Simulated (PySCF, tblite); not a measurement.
# C2H6AlCl: changes of charge, part 3 of 3

tblite 0.8.0 and PySCF 2.14.0. Atoms count from 0. The steps go on from the part before.

## Step 14: Single point (C₂H₆AlCl): wB97X-D3(BJ)/ma-def2-TZVP

Geometry: PBE0-D3(BJ)/def2-SVP, that of another charge or spin state.

Job settings and geometry (Å):

```
{"job": {"kind": "sp", "xc": "wB97X", "basis": "ma-def2-TZVP", "d3": "d3bj", "grid": 2}, "charge": 0, "multiplicity": 1}
C     -1.338538    -0.466749     0.838857
Al    -0.180260     0.793187    -0.288683
C      1.512923    -0.215833    -0.636889
Cl    -0.765032     2.667884    -0.857371
H     -1.138516    -0.079157     1.850328
H     -1.057229    -1.514620     0.688701
H     -2.313673    -0.173523     0.413397
H      2.148867     0.627594    -0.959948
H      1.867757    -0.709048     0.276660
H      1.284400    -0.925811    -1.445831
```

Log:

```text
coarse grid: 9144 points
cycle   1  E = -782.6225559241  dE =  3.588e-02  |g| = 3.624e-01  |ddm| = 2.167e+00
cycle   2  E = -782.6489465923  dE = -2.639e-02  |g| = 2.455e-01  |ddm| = 5.236e-01
cycle   3  E = -782.6623377635  dE = -1.339e-02  |g| = 2.596e-02  |ddm| = 1.996e-01
cycle   4  E = -782.6626997111  dE = -3.619e-04  |g| = 8.312e-03  |ddm| = 5.434e-02
cycle   5  E = -782.6627329349  dE = -3.322e-05  |g| = 4.174e-03  |ddm| = 1.661e-02
cycle   6  E = -782.6627384232  dE = -5.488e-06  |g| = 5.831e-04  |ddm| = 5.502e-03
final grid: 78288 points
cycle   7  E = -782.6525489431  dE = -3.167e-05  |g| = 5.164e-03  |ddm| = 2.019e-02
cycle   8  E = -782.6525507317  dE = -1.789e-06  |g| = 2.553e-03  |ddm| = 4.041e-03
cycle   9  E = -782.6525514700  dE = -7.383e-07  |g| = 2.412e-04  |ddm| = 1.671e-03
cycle  10  E = -782.6525514875  dE = -1.750e-08  |g| = 1.076e-04  |ddm| = 2.992e-04
cycle  11  E = -782.6525514908  dE = -3.319e-09  |g| = 1.765e-05  |ddm| = 1.035e-04
converged SCF energy = -782.6525514908
```

It took 7.7 s on 1 thread of Arm Neoverse V2, shared host; peak memory 0.64 GiB.

## Step 15: Single point (C₂H₆AlCl+ (doublet), [CH3][Al]([CH3])[Cl+]): wB97X-D3(BJ)/ma-def2-TZVP

Geometry: PBE0-D3(BJ)/def2-SVP.

Settings changed since step 14:

```diff
@@ -1,2 +1,2 @@
-{"job": {"kind": "sp", "xc": "wB97X", "basis": "ma-def2-TZVP", "d3": "d3bj", "grid": 2}, "charge": 0, "multiplicity": 1}
+{"job": {"kind": "sp", "xc": "wB97X", "basis": "ma-def2-TZVP", "d3": "d3bj", "grid": 2}, "charge": 1, "multiplicity": 2}
 C     -1.338538    -0.466749     0.838857
```

Log:

```text
final grid: 78288 points
cycle   1  E = -782.3073804433  dE = -2.951e-02  |g| = 1.697e-01  |ddm| = 3.547e-01
cycle   2  E = -782.3155909066  dE = -8.210e-03  |g| = 1.153e-01  |ddm| = 1.760e-01
cycle   3  E = -782.3220375996  dE = -6.447e-03  |g| = 1.008e-02  |ddm| = 7.487e-02
cycle   4  E = -782.3221684816  dE = -1.309e-04  |g| = 5.281e-03  |ddm| = 1.562e-02
cycle   5  E = -782.3222246687  dE = -5.619e-05  |g| = 1.793e-03  |ddm| = 1.390e-02
cycle   6  E = -782.3222305114  dE = -5.843e-06  |g| = 8.844e-04  |ddm| = 3.616e-03
cycle   7  E = -782.3222320008  dE = -1.489e-06  |g| = 2.924e-04  |ddm| = 1.966e-03
cycle   8  E = -782.3222323049  dE = -3.041e-07  |g| = 1.821e-04  |ddm| = 8.448e-04
cycle   9  E = -782.3222324115  dE = -1.067e-07  |g| = 9.436e-05  |ddm| = 5.073e-04
cycle  10  E = -782.3222324520  dE = -4.047e-08  |g| = 5.410e-05  |ddm| = 3.518e-04
cycle  11  E = -782.3222324649  dE = -1.288e-08  |g| = 2.560e-05  |ddm| = 2.190e-04
cycle  12  E = -782.3222324686  dE = -3.694e-09  |g| = 9.695e-06  |ddm| = 1.368e-04
converged SCF energy = -782.3222324686
```

Run time: 18 s. Hardware: 1 thread of Arm Neoverse V2, shared host; peak memory 0.74 GiB.

## Step 16: Single point (C₂H₆AlCl): wB97X-D3(BJ)/ma-def2-TZVP in water

Geometry: PBE0-D3(BJ)/def2-SVP.

Job settings and geometry (Å):

```
{"job": {"kind": "sp", "xc": "wB97X", "basis": "ma-def2-TZVP", "d3": "d3bj", "grid": 2, "solvent": "water"}, "charge": 0, "multiplicity": 1}
C     -1.602554    -0.455968     0.571408
Al    -0.074424     0.577790    -0.048369
C      1.670511    -0.110815    -0.565480
Cl    -0.324563     2.682966    -0.141007
H     -1.798733    -0.250174     1.637864
H     -1.454450    -1.541848     0.461888
H     -2.519747    -0.175806     0.027610
H      2.050275     0.393509    -1.468762
H      2.407342     0.082518     0.233631
H      1.661931    -1.196687    -0.750275
```

Log:

```text
final grid: 78288 points
cycle   1  E = -782.6865755437  dE = -9.153e-04  |g| = 1.898e-02  |ddm| = 9.748e-02
cycle   2  E = -782.6866923342  dE = -1.168e-04  |g| = 9.427e-03  |ddm| = 4.449e-02
cycle   3  E = -782.6867152107  dE = -2.288e-05  |g| = 2.273e-03  |ddm| = 8.969e-03
cycle   4  E = -782.6867191979  dE = -3.987e-06  |g| = 6.497e-04  |ddm| = 7.686e-03
cycle   5  E = -782.6867194470  dE = -2.491e-07  |g| = 1.184e-04  |ddm| = 1.869e-03
cycle   6  E = -782.6867194551  dE = -8.113e-09  |g| = 4.355e-05  |ddm| = 3.418e-04
converged SCF energy = -782.6867194551
```

Run time: 6.7 s. Hardware: 1 thread of Arm Neoverse V2, shared host; peak memory 0.74 GiB.

## Step 17: Single point (C2H6AlCl+ (doublet), [CH3][Al]([CH3])[Cl+]): wB97X-D3(BJ)/ma-def2-TZVP in water

Geometry: PBE0-D3(BJ)/def2-SVP.

Job settings and geometry (Å):

```
{"job": {"kind": "sp", "xc": "wB97X", "basis": "ma-def2-TZVP", "d3": "d3bj", "grid": 2, "solvent": "water"}, "charge": 1, "multiplicity": 2}
C     -1.338538    -0.466749     0.838857
Al    -0.180260     0.793187    -0.288683
C      1.512923    -0.215833    -0.636889
Cl    -0.765032     2.667884    -0.857371
H     -1.138516    -0.079157     1.850328
H     -1.057229    -1.514620     0.688701
H     -2.313673    -0.173523     0.413397
H      2.148867     0.627594    -0.959948
H      1.867757    -0.709048     0.276660
H      1.284400    -0.925811    -1.445831
```

Log:

```text
final grid: 78288 points
cycle   1  E = -782.4243843355  dE = -2.889e-03  |g| = 2.711e-02  |ddm| = 1.138e-01
cycle   2  E = -782.4247842328  dE = -3.999e-04  |g| = 1.442e-02  |ddm| = 5.805e-02
cycle   3  E = -782.4248852325  dE = -1.010e-04  |g| = 3.103e-03  |ddm| = 1.289e-02
cycle   4  E = -782.4249025343  dE = -1.730e-05  |g| = 1.216e-03  |ddm| = 8.609e-03
cycle   5  E = -782.4249070992  dE = -4.565e-06  |g| = 6.987e-04  |ddm| = 3.710e-03
cycle   6  E = -782.4249093561  dE = -2.257e-06  |g| = 4.538e-04  |ddm| = 2.033e-03
cycle   7  E = -782.4249112840  dE = -1.928e-06  |g| = 3.255e-04  |ddm| = 2.689e-03
cycle   8  E = -782.4249119856  dE = -7.016e-07  |g| = 1.174e-04  |ddm| = 2.002e-03
cycle   9  E = -782.4249120958  dE = -1.102e-07  |g| = 5.053e-05  |ddm| = 8.439e-04
cycle  10  E = -782.4249121076  dE = -1.177e-08  |g| = 1.993e-05  |ddm| = 2.411e-04
cycle  11  E = -782.4249121090  dE = -1.465e-09  |g| = 8.724e-06  |ddm| = 6.980e-05
converged SCF energy = -782.4249121090
```

It took 17 s on 1 thread of Arm Neoverse V2, shared host; peak memory 0.74 GiB.

## Step 18: Changes of charge: wB97X-D3(BJ)/ma-def2-TZVP

This step combines the energies above: geometries from PBE0-D3(BJ)/def2-SVP, zero-point and thermal terms from PBE0-D3(BJ)/def2-SVP.

Job settings and geometry (Å):

```
{"job": {"kind": "rx", "dirs": [1], "geom": {"xc": "PBE0", "basis": "def2-SVP", "d3": "d3bj", "grid": 1}, "hess": 1, "level": {"xc": "wB97X", "basis": "ma-def2-TZVP", "d3": "d3bj", "solvents": ["water"]}}, "charge": 0, "multiplicity": 1}
C     -1.602554    -0.455968     0.571408
Al    -0.074424     0.577790    -0.048369
C      1.670511    -0.110815    -0.565480
Cl    -0.324563     2.682966    -0.141007
H     -1.798733    -0.250174     1.637864
H     -1.454450    -1.541848     0.461888
H     -2.519747    -0.175806     0.027610
H      2.050275     0.393509    -1.468762
H      2.407342     0.082518     0.233631
H      1.661931    -1.196687    -0.750275
```

Output (the driver's rows laid out field by field):

```text
ionisation and electron attachment, wB97X-D3(BJ)/ma-def2-TZVP // PBE0-D3(BJ)/def2-SVP

row 1
  change                  oxidation
  charge                  1
  multiplicity            2
  vertical_ev             10.2977
  vertical_s2             0.767
  formula                 C2H6AlCl
  smiles                  [CH3][Al]([CH3])[Cl+]
  kept                    yes
  pieces                  1
  point_group             C1
  faults                  imaginary_mode
  adiabatic_electronic_ev 9.6991
  adiabatic_ev            9.6356
  free_energy_ev          9.611
  s2                      0.767
  bonds_moved             0 1 1.946 2.049; 1 3 2.122 2.044; 1 2 1.946 2.002; 2 8 1.104 1.097
  spin_on                 0 C 0.579; 2 C 0.425
  charge_moved            0 C 0.256; 2 C 0.183; 3 Cl 0.162
  vertical_back_ev        8.9884
  relaxation_parent_ev    0.7107
  relaxation_ion_ev       0.5986
  reorganisation_ev       1.3093
  solution                solvent water, absolute_potential_v 7.036, solvation_parent_kj -21.14, solvation_ion_kj -269.59
```

Wall time 11 min (1 thread of Arm Neoverse V2, shared host); peak memory 0.74 GiB.

Energy taken up on oxidation, or given off on reduction (eV; adiabatic with zero-point energy):

| change | product | vertical | adiabatic | free energy | reorganisation | ⟨S²⟩ |
| --- | --- | --- | --- | --- | --- | --- |
| oxidation (multiplicity 2) | [CH3][Al]([CH3])[Cl+] | 10.30 | 9.64 | 9.61 | 1.31 | 0.77 |

On oxidation to multiplicity 2 charge changes most on C0 (+0.26 e), C2 (+0.18 e), Cl3 (+0.16 e); the spin sits on C0 (0.58), C2 (0.42); the bond C0–Al1 goes from 1.946 to 2.049 Å; the absolute potential is 7.04 V in water.

The driver flags rows whose values are rough: an imaginary mode (oxidation).

## Step 19: Single point (C2H6AlCl): wB97X-D3(BJ)/def2-SVP

Geometry: PBE0-D3(BJ)/def2-SVP.

Settings changed since step 18:

```diff
@@ -1,2 +1,2 @@
-{"job": {"kind": "rx", "dirs": [1], "geom": {"xc": "PBE0", "basis": "def2-SVP", "d3": "d3bj", "grid": 1}, "hess": 1, "level": {"xc": "wB97X", "basis": "ma-def2-TZVP", "d3": "d3bj", "solvents": ["water"]}}, "charge": 0, "multiplicity": 1}
+{"job": {"kind": "sp", "xc": "wB97X", "basis": "def2-SVP", "d3": "d3bj", "grid": 2, "scf": {"conv": 0.1}}, "charge": 0, "multiplicity": 1}
 C     -1.602554    -0.455968     0.571408
```

Log:

```text
final grid: 78288 points
cycle   1  E = -782.3092027382  dE =  3.100e-04  |g| = 3.368e-01  |ddm| = 2.849e+00
cycle   2  E = -782.3370783277  dE = -2.788e-02  |g| = 1.876e-01  |ddm| = 6.399e-01
converged SCF energy = -782.3370783277
```

Run time: 1.4 s. Hardware: 1 thread of Arm Neoverse V2, shared host; peak memory 0.48 GiB.

A normal end doesn't make this result sound: the SCF threshold of 0.1 Eh is far too loose.

## Step 20: Single point (C2H6AlCl+ (doublet)): wB97X-D3(BJ)/def2-SVP

Geometry: PBE0-D3(BJ)/def2-SVP, that of another charge or spin state.

Settings changed since step 19:

```diff
@@ -1,2 +1,2 @@
-{"job": {"kind": "sp", "xc": "wB97X", "basis": "def2-SVP", "d3": "d3bj", "grid": 2, "scf": {"conv": 0.1}}, "charge": 0, "multiplicity": 1}
+{"job": {"kind": "sp", "xc": "wB97X", "basis": "def2-SVP", "d3": "d3bj", "grid": 2, "scf": {"conv": 0.1}}, "charge": 1, "multiplicity": 2}
 C     -1.602554    -0.455968     0.571408
```

Log:

```text
final grid: 78288 points
cycle   1  E = -781.8990980895  dE =  4.104e-01  |g| = 2.776e-01  |ddm| = 2.006e+00
cycle   2  E = -781.9360980395  dE = -3.700e-02  |g| = 2.327e-01  |ddm| = 7.214e-01
converged SCF energy = -781.9360980395
```

Wall time 2.4 s (1 thread of Arm Neoverse V2, shared host); peak memory 0.5 GiB.

The run ended normally, but its values are not to be used for the molecule: the SCF threshold of 0.1 Eh is far too loose.

## Step 21: Single point (C₂H₆AlCl): wB97X-D3(BJ)/def2-SVP

Geometry: PBE0-D3(BJ)/def2-SVP, that of another charge or spin state.

Job settings and geometry (Å):

```
{"job": {"kind": "sp", "xc": "wB97X", "basis": "def2-SVP", "d3": "d3bj", "grid": 2, "scf": {"conv": 0.1}}, "charge": 0, "multiplicity": 1}
C     -1.338538    -0.466749     0.838857
Al    -0.180260     0.793187    -0.288683
C      1.512923    -0.215833    -0.636889
Cl    -0.765032     2.667884    -0.857371
H     -1.138516    -0.079157     1.850328
H     -1.057229    -1.514620     0.688701
H     -2.313673    -0.173523     0.413397
H      2.148867     0.627594    -0.959948
H      1.867757    -0.709048     0.276660
H      1.284400    -0.925811    -1.445831
```

Log:

```text
final grid: 78288 points
cycle   1  E = -782.2811004413  dE =  1.385e-02  |g| = 3.422e-01  |ddm| = 2.868e+00
cycle   2  E = -782.3080575629  dE = -2.696e-02  |g| = 2.045e-01  |ddm| = 6.101e-01
converged SCF energy = -782.3080575629
```

It took 1.4 s on 1 thread of Arm Neoverse V2, shared host; peak memory 0.49 GiB.

A normal end doesn't make this result sound: the SCF threshold of 0.1 Eh is far too loose.

## Step 22: Single point (C2H6AlCl+ (doublet), [CH3][Al]([CH3])[Cl+]): wB97X-D3(BJ)/def2-SVP

Geometry: PBE0-D3(BJ)/def2-SVP.

Settings changed since step 21:

```diff
@@ -1,2 +1,2 @@
-{"job": {"kind": "sp", "xc": "wB97X", "basis": "def2-SVP", "d3": "d3bj", "grid": 2, "scf": {"conv": 0.1}}, "charge": 0, "multiplicity": 1}
+{"job": {"kind": "sp", "xc": "wB97X", "basis": "def2-SVP", "d3": "d3bj", "grid": 2, "scf": {"conv": 0.1}}, "charge": 1, "multiplicity": 2}
 C     -1.338538    -0.466749     0.838857
```

Log:

```text
final grid: 78288 points
cycle   1  E = -781.9278430228  dE =  3.671e-01  |g| = 2.643e-01  |ddm| = 2.006e+00
cycle   2  E = -781.9708225727  dE = -4.298e-02  |g| = 1.723e-01  |ddm| = 6.300e-01
converged SCF energy = -781.9708225727
```

It took 2.5 s on 1 thread of Arm Neoverse V2, shared host; peak memory 0.51 GiB.

It converged, yet the result is unsound: the SCF threshold of 0.1 Eh is far too loose.

## Step 23: Changes of charge: wB97X-D3(BJ)/def2-SVP

This step combines the energies above: geometries from PBE0-D3(BJ)/def2-SVP, zero-point and thermal terms from PBE0-D3(BJ)/def2-SVP.

Job settings and geometry (Å):

```
{"job": {"kind": "rx", "dirs": [1], "geom": {"xc": "PBE0", "basis": "def2-SVP", "d3": "d3bj", "grid": 1}, "hess": 1, "level": {"xc": "wB97X", "basis": "def2-SVP", "d3": "d3bj", "scf": {"conv": 0.1}}}, "charge": 0, "multiplicity": 1}
C     -1.602554    -0.455968     0.571408
Al    -0.074424     0.577790    -0.048369
C      1.670511    -0.110815    -0.565480
Cl    -0.324563     2.682966    -0.141007
H     -1.798733    -0.250174     1.637864
H     -1.454450    -1.541848     0.461888
H     -2.519747    -0.175806     0.027610
H      2.050275     0.393509    -1.468762
H      2.407342     0.082518     0.233631
H      1.661931    -1.196687    -0.750275
```

Output (the driver's rows laid out field by field):

```text
ionisation and electron attachment, wB97X-D3(BJ)/def2-SVP // PBE0-D3(BJ)/def2-SVP

row 1
  change                  oxidation
  charge                  1
  multiplicity            2
  vertical_ev             10.9112
  vertical_s2             0.756
  formula                 C2H6AlCl
  smiles                  [CH3][Al]([CH3])[Cl+]
  kept                    yes
  pieces                  1
  point_group             C1
  faults                  imaginary_mode
  adiabatic_electronic_ev 9.9663
  adiabatic_ev            9.9028
  free_energy_ev          9.8782
  s2                      0.756
  bonds_moved             0 1 1.946 2.049; 1 3 2.122 2.044; 1 2 1.946 2.002; 2 8 1.104 1.097
  spin_on                 0 C 0.508; 2 C 0.407
  charge_moved            3 Cl 0.233; 6 H 0.1; 5 H 0.098; 4 H 0.094
  vertical_back_ev        9.1766
  relaxation_parent_ev    0.7897
  relaxation_ion_ev       0.9449
  reorganisation_ev       1.7346
```

Wall time 7.7 s (1 thread of Arm Neoverse V2, shared host); peak memory 0.51 GiB.

What is wrong: the input is at fault (the SCF threshold is far too loose), so its values are no properties of the molecule.

## Step 24: Summary of results

What follows sums up all 3 parts.

| quantity | value |
| --- | --- |
| strongest single infrared mode (GFN2-xTB) | 670 cm⁻¹, 393 km/mol |
| zero-point energy (GFN2-xTB) | 43.7 kcal/mol |
| rotational constants (main isotopes) | 4.89, 3.09, 1.94 GHz |
| ionisation energy (wB97X-D3(BJ)/ma-def2-TZVP) | vertical 10.30 eV, adiabatic 9.64 eV |
| runs | 0 failed, 5 ended on unsound input |

The lowest mode is imaginary (21i cm⁻¹), so the xTB geometry is not a minimum. The strongest single mode, at 670 cm⁻¹, is spread over several atoms, Al1, H9, H5, C0 among them. Unscaled tight-binding wavenumbers are off by several per cent, some by more. Its intensities can rank the bands wrongly. Over 5 steps the energy fell by 0.103 eV; of the close pairs, Al1–Cl3 changed most, 2.039 to 2.122 Å (PBE0/def2-SVP). At wB97X-D3(BJ)/ma-def2-TZVP, relaxation with the zero-point term after oxidation moves the energy taken up from 10.30 eV (vertical) to 9.64 eV (adiabatic, with zero-point energy). The driver flags rows whose values are rough: an imaginary mode (oxidation).
